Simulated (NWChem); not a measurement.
```json
[
 {"": "A", "SMILES": "O[SiH2][GeH2][Cl]", "formula": "GeSiH5OCl", "geometry optimised at": "PBE0/def2-SVP"},
 {"": "B", "SMILES": "F[Si](F)(S)S", "formula": "SiH2S2F2", "geometry optimised at": "PBE0/def2-SVP"},
 {"": "C", "SMILES": "I/C=C\\I", "formula": "C2H2I2", "geometry optimised at": "PBE0/def2-SVP"},
 {"": "D", "SMILES": "[SH][HfH]([SH])[SH]", "formula": "HfH4S3", "geometry optimised at": "PBE0/def2-SVP"}
]
```

Task: Rank by dipole moment, lowest first, as NWChem gives it at B3LYP/def2-SVP; def2 core potentials past Kr. Flexible species stand in one conformer each, which need not be the lowest.

Result: C (1.02 D), D (1.51 D), A (1.80 D), B (2.32 D)
